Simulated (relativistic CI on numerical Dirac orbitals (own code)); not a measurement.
**Nd⁵⁴⁺: one ion under different settings**

Aim: see what numerical and physical settings do to the SCF, the total energy and the lowest levels of Nd⁵⁴⁺.

The numbers are computed with relativistic CI on numerical Dirac orbitals (own code) version 3 (Dirac-Coulomb-Breit CI, KLI orbitals optimised for each configuration, model QED (radiative potential, 1s self-energy scaled to tabulated hydrogen-like ionisation energies), numerical settings as typed), except any that are marked as measured or tabulated.

## 1. Starting point

- ion: Nd⁵⁴⁺ (Nd LV)
- nuclear charge: 60
- electrons: 6
- isotope: A = 142

## 2. The usual input

The run's settings:

```ini
atom Nd  Z=60  charge=54  electrons=6
nucleus A=142  rms_radius_fm=4.9123
hamiltonian dirac-coulomb  breit=on  qed=on  c_scale=1
orbitals kli  potential=per-configuration
slater_scale 1
correlation none
mixing on
grid step=0.0125 r_max=2.4
scf mixing=0.4 start=green max_iterations=150 tolerance=2e-08 node_fill=0.05
configurations
  [He] 2s2 2p2
  [He] 2s 2p3
  [He] 2p4
end
```

On the command line:

```bash
python run_levels.py task.json out
```

task.json lists these runs, among others, and the program works through them in turn.

From the run's result record (rounded, not every field):

```text
{
  "status": "converged",
  "levels [i, E_cm, J2, conf, term, w_term, w_jj]": [
    [0, 0, 0, "2s2 2p2", "3P", 0.6958, 0.9971],
    [1, 4344359.7, 2, "2s2 2p2", "3P", 0.999, 0.999],
    [2, 4481981.1, 4, "2s2 2p2", "1D", 0.6382, 0.9981],
    [3, 6096870.8, 4, "2s 2p3", "3P*", 0.4653, 0.9889],
    [4, 6658462.4, 2, "2s 2p3", "3D*", 0.3369, 0.9921],
    [5, 8947743.7, 4, "2s2 2p2", "3P", 0.6325, 0.9895],
    [6, 9323131.1, 0, "2s2 2p2", "1S", 0.6853, 0.9877],
    [7, 10272031, 4, "2s 2p3", "5S*", 0.4881, 0.9899],
    [8, 10589561, 6, "2s 2p3", "3D*", 1, 1],
    [9, 10943872, 0, "2s 2p3", "3P*", 1, 1],
    [10, 11089745, 2, "2s 2p3", "3S*", 0.4794, 0.993],
    [11, 11175210, 4, "2s 2p3", "1D*", 0.7335, 0.9904],
    [12, 11197151, 2, "2s 2p3", "3P*", 0.5763, 0.9931],
    [13, 13047867, 4, "2p4", "3P", 0.6867, 0.9896],
    "... 6 more rows left out ..."
  ],
  "total_energy [Ha]": -5488.6745085,
  "n_levels_all": 20,
  "overlap": 2.78033e-13,
  "scf_iterations": [8, 7, 7],
  "orbital_energies [Ha]": {"1s": -1791.82, "2s": -427.849, "2p1/2": -419.986, "2p3/2": -398.633},
  "configurations [conf, odd, states, E_av_Ha, breit_Ha, qed_Ha]": [
    ["2s2 2p2", 0, 15, -5471.110757, 4.484, 5.26],
    ["2s 2p3", 1, 40, -5448.810621, 4.559, 4.95],
    ["2p4", 0, 15, -5424.762846, 4.689, 4.641]
  ],
  "scf_steps of the first configuration [iteration, E_Ha, residual, outer_eigenvalue_Ha]": [
    [1, -5467.368898, 2.28, -445.2],
    [2, -5469.774263, 1.36, -426.1],
    [3, -5471.110752, 0.0157, -398.6],
    [4, -5471.110753, 0.00144, -398.7],
    [5, -5471.110757, 3e-05, -398.6],
    [6, -5471.110757, 5.74e-06, -398.6],
    [7, -5471.110757, 2.46e-08, -398.6],
    [8, -5471.110757, 2.96e-09, -398.6]
  ]
}
```

It took 0.048 s on 1 thread of Neoverse-V2, shared host.

## 3. QED terms off, node fill 0.01

The run's settings:

```ini
atom Nd  Z=60  charge=54  electrons=6
nucleus A=142  rms_radius_fm=4.9123
hamiltonian dirac-coulomb  breit=on  qed=off  c_scale=1
orbitals kli  potential=per-configuration
slater_scale 1
correlation none
mixing on
grid step=0.0125 r_max=2.4
scf mixing=0.4 start=green max_iterations=150 tolerance=2e-08 node_fill=0.01
configurations
  [He] 2s2 2p2
  [He] 2s 2p3
  [He] 2p4
end
```

From the record:

```text
{
  "status": "converged",
  "levels [i, E_cm, J2, conf, term, w_term]": [
    [0, 0, 0, "2s2 2p2", "3P", 0.6959],
    [1, 4337403.8, 2, "2s2 2p2", "3P", 0.999],
    [2, 4475024.9, 4, "2s2 2p2", "1D", 0.6382],
    [3, 6162079.7, 4, "2s 2p3", "3P*", 0.4652],
    [4, 6723713.3, 2, "2s 2p3", "3D*", 0.337],
    [5, 8935180.1, 4, "2s2 2p2", "3P", 0.6329],
    [6, 9310873.4, 0, "2s2 2p2", "1S", 0.6859],
    [7, 10330548, 4, "2s 2p3", "5S*", 0.488],
    "... 12 more rows left out ..."
  ],
  "total_energy [Ha]": -5493.8909205,
  "n_levels_all": 20,
  "overlap": 2.77268e-13,
  "scf_iterations": [8, 8, 7],
  "orbital_energies [Ha]": {"1s": -1792.07, "2s": -427.872, "2p1/2": -420.034, "2p3/2": -398.67},
  "configurations [conf, odd, states, E_av_Ha, breit_Ha, qed_Ha]": [
    ["2s2 2p2", 0, 15, -5471.110601, 4.485, 0],
    ["2s 2p3", 1, 40, -5448.810542, 4.56, 0],
    ["2p4", 0, 15, -5424.762826, 4.689, 0]
  ],
  "scf_steps of the first configuration [iteration, E_Ha, residual, outer_eigenvalue_Ha]": [
    [1, -5467.368898, 2.27, -445.2],
    [2, -5469.769614, 1.36, -426.1],
    [3, -5471.110785, 0.0157, -398.6],
    [4, -5471.11059, 0.00143, -398.7],
    [5, -5471.1106, 2.85e-05, -398.7],
    [6, -5471.110601, 5.38e-06, -398.7],
    [7, -5471.110601, 2.46e-08, -398.7],
    [8, -5471.110601, 2.62e-09, -398.7]
  ]
}
```

Run time: 0.026 s. Hardware: 1 thread of Neoverse-V2, shared host.

## 4. Slater scale 0.6, nuclear radius 5.4035, node fill 0.2

The run's settings:

```ini
atom Nd  Z=60  charge=54  electrons=6
nucleus A=142  rms_radius_fm=5.4035
hamiltonian dirac-coulomb  breit=on  qed=on  c_scale=1
orbitals kli  potential=per-configuration
slater_scale 0.6
correlation none
mixing on
grid step=0.0125 r_max=2.4
scf mixing=0.4 start=green max_iterations=150 tolerance=2e-08 node_fill=0.2
configurations
  [He] 2s2 2p2
  [He] 2s 2p3
  [He] 2p4
end
```

From the record:

```text
{
  "status": "converged",
  "levels [i, E_cm, J2, conf, term, w_term]": [
    [0, 0, 0, "2s2 2p2", "3P", 0.6856],
    [1, 4418650.4, 2, "2s2 2p2", "3P", 0.9996],
    [2, 4488522.3, 4, "2s2 2p2", "1D", 0.6495],
    [3, 6203129.3, 4, "2s 2p3", "3P*", 0.481],
    [4, 6541408.2, 2, "2s 2p3", "3D*", 0.3127],
    [5, 9002396.5, 4, "2s2 2p2", "3P", 0.6473],
    [6, 9247816.4, 0, "2s2 2p2", "1S", 0.6816],
    [7, 10511333, 4, "2s 2p3", "5S*", 0.5004],
    "... 12 more rows left out ..."
  ],
  "total_energy [Ha]": -5488.6467988,
  "n_levels_all": 20,
  "overlap": 2.72367e-13,
  "scf_iterations": [8, 7, 7],
  "orbital_energies [Ha]": {"1s": -1790.93, "2s": -427.758, "2p1/2": -419.815, "2p3/2": -398.5},
  "configurations [conf, odd, states, E_av_Ha, breit_Ha, qed_Ha]": [
    ["2s2 2p2", 0, 15, -5471.015213, 4.481, 5.257],
    ["2s 2p3", 1, 40, -5448.720757, 4.557, 4.948],
    ["2p4", 0, 15, -5424.678678, 4.688, 4.64]
  ],
  "scf_steps of the first configuration [iteration, E_Ha, residual, outer_eigenvalue_Ha]": [
    [1, -5467.27334, 2.28, -445.2],
    [2, -5469.694089, 1.36, -426],
    [3, -5471.014593, 0.0155, -398.5],
    [4, -5471.015229, 0.00148, -398.5],
    [5, -5471.015214, 3.47e-05, -398.5],
    [6, -5471.015214, 6.97e-06, -398.5],
    [7, -5471.015213, 2.46e-08, -398.5],
    [8, -5471.015213, 3.94e-09, -398.5]
  ]
}
```

Run time: 0.046 s. Hardware: 1 thread of Neoverse-V2, shared host.

The changed nuclear radius is not that of the isotope named.

## 5. Start potential bare, QED terms off, Slater scale 1.2

The run's settings:

```ini
atom Nd  Z=60  charge=54  electrons=6
nucleus A=142  rms_radius_fm=4.9123
hamiltonian dirac-coulomb  breit=on  qed=off  c_scale=1
orbitals kli  potential=per-configuration
slater_scale 1.2
correlation none
mixing on
grid step=0.0125 r_max=2.4
scf mixing=0.4 start=bare max_iterations=150 tolerance=2e-08 node_fill=0.05
configurations
  [He] 2s2 2p2
  [He] 2s 2p3
  [He] 2p4
end
```

From the record:

```text
{
  "status": "converged",
  "levels [i, E_cm, J2, conf, term, w_term]": [
    [0, 0, 0, "2s2 2p2", "3P", 0.7006],
    [1, 4302738.6, 2, "2s2 2p2", "3P", 0.9986],
    [2, 4473791, 4, "2s2 2p2", "1D", 0.6324],
    [3, 6105798.7, 4, "2s 2p3", "3P*", 0.4563],
    [4, 6780890.5, 2, "2s 2p3", "3D*", 0.3492],
    [5, 8908671.2, 4, "2s2 2p2", "3P", 0.625],
    [6, 9346963.3, 0, "2s2 2p2", "1S", 0.6866],
    [7, 10216556, 4, "2s 2p3", "5S*", 0.4795],
    "... 12 more rows left out ..."
  ],
  "total_energy [Ha]": -5493.8786067,
  "n_levels_all": 20,
  "overlap": 2.76765e-13,
  "scf_iterations": [8, 7, 7],
  "orbital_energies [Ha]": {"1s": -1791.82, "2s": -427.849, "2p1/2": -419.986, "2p3/2": -398.633},
  "configurations [conf, odd, states, E_av_Ha, breit_Ha, qed_Ha]": [
    ["2s2 2p2", 0, 15, -5471.110757, 4.484, 0],
    ["2s 2p3", 1, 40, -5448.810621, 4.559, 0],
    ["2p4", 0, 15, -5424.762846, 4.689, 0]
  ],
  "scf_steps of the first configuration [iteration, E_Ha, residual, outer_eigenvalue_Ha]": [
    [1, -5467.46774, 2.7, -455.5],
    [2, -5469.809999, 1.62, -432.3],
    [3, -5471.11012, 0.0342, -398.2],
    [4, -5471.11077, 0.00109, -398.6],
    [5, -5471.110757, 5.41e-05, -398.6],
    [6, -5471.110757, 1.12e-06, -398.6],
    [7, -5471.110757, 2.8e-08, -398.6],
    [8, -5471.110757, 3.97e-10, -398.6]
  ]
}
```

Run time: 0.025 s. Hardware: 1 thread of Neoverse-V2, shared host.

## 6. Nuclear radius 6.386, speed-of-light factor 1.25, Slater scale 1.2

The run's settings:

```ini
atom Nd  Z=60  charge=54  electrons=6
nucleus A=142  rms_radius_fm=6.3860
hamiltonian dirac-coulomb  breit=on  qed=on  c_scale=1.25
orbitals kli  potential=per-configuration
slater_scale 1.2
correlation none
mixing on
grid step=0.0125 r_max=2.4
scf mixing=0.4 start=green max_iterations=150 tolerance=2e-08 node_fill=0.05
configurations
  [He] 2s2 2p2
  [He] 2s 2p3
  [He] 2p4
end
```

From the record:

```text
{
  "status": "converged",
  "levels [i, E_cm, J2, conf, term, w_term]": [
    [0, 0, 0, "2s2 2p2", "3P", 0.7181],
    [1, 2562361.4, 2, "2s2 2p2", "3P", 0.9974],
    [2, 2742972.4, 4, "2s2 2p2", "1D", 0.6102],
    [3, 4125096.2, 4, "2s 2p3", "3P*", 0.4175],
    [4, 4796056, 2, "2s 2p3", "3D*", 0.3937],
    [5, 5419656.6, 4, "2s2 2p2", "3P", 0.6022],
    [6, 5833466.3, 0, "2s2 2p2", "1S", 0.7],
    [7, 6550192.4, 4, "2s 2p3", "3D*", 0.4962],
    "... 12 more rows left out ..."
  ],
  "total_energy [Ha]": -5378.8154099,
  "n_levels_all": 20,
  "overlap": 1.33141e-13,
  "scf_iterations": [8, 7, 7],
  "orbital_energies [Ha]": {"1s": -1757.96, "2s": -417.823, "2p1/2": -410.409, "2p3/2": -397.36},
  "configurations [conf, odd, states, E_av_Ha, breit_Ha, qed_Ha]": [
    ["2s2 2p2", 0, 15, -5369.292242, 2.799, 4.376],
    ["2s 2p3", 1, 40, -5352.987975, 2.851, 4.137],
    ["2p4", 0, 15, -5334.947167, 2.935, 3.897]
  ],
  "scf_steps of the first configuration [iteration, E_Ha, residual, outer_eigenvalue_Ha]": [
    [1, -5365.766189, 2.21, -443.2],
    [2, -5368.032946, 1.32, -424.4],
    [3, -5369.292175, 0.0141, -397.3],
    [4, -5369.292258, 0.00168, -397.4],
    [5, -5369.292241, 2.57e-05, -397.4],
    [6, -5369.292242, 5.04e-06, -397.4],
    [7, -5369.292242, 2.15e-08, -397.4],
    [8, -5369.292242, 1.39e-09, -397.4]
  ]
}
```

Wall time 0.046 s (1 thread of Neoverse-V2, shared host).

With a scaled speed of light this is not the real ion; the QED potentials keep the true α and change only through the orbitals.

## 7. The runs side by side

| setting | total energy less usual (Ha) | largest shift of a level among the lowest eight of both runs, same label and place (cm⁻¹) | SCF iterations | time | lowest level | kind of change |
| --- | --- | --- | --- | --- | --- | --- |
| usual | 0 | 0 | 22 | 0.048 s | 2p2 [2p1/2^2] J=0 | - |
| QED terms off, node fill 0.01 | -5.22 | 65300 | 23 | 0.026 s | 2p2 [2p1/2^2] J=0 | model term |
| Slater scale 0.6, nuclear radius 5.4035, node fill 0.2 | 0.0277 | 239000 | 22 | 0.046 s | 2p2 [2p1/2^2] J=0 | unphysical constant |
| start potential bare, QED terms off, Slater scale 1.2 | -5.2 | 122000 | 22 | 0.025 s | 2p2 [2p1/2^2] J=0 | model term |
| nuclear radius 6.386, speed-of-light factor 1.25, Slater scale 1.2 | 110 | 3.53e+06 | 22 | 0.046 s | 2p2 [2p1/2^2] J=0 | unphysical constant |

## 8. Results

```
                    quantity              value
lowest level, usual settings  2p2 [2p1/2^2] J=0
                total energy      -5488.6745 Ha
            first excitation          538.63 eV
```

Only the listed configurations are in the model.
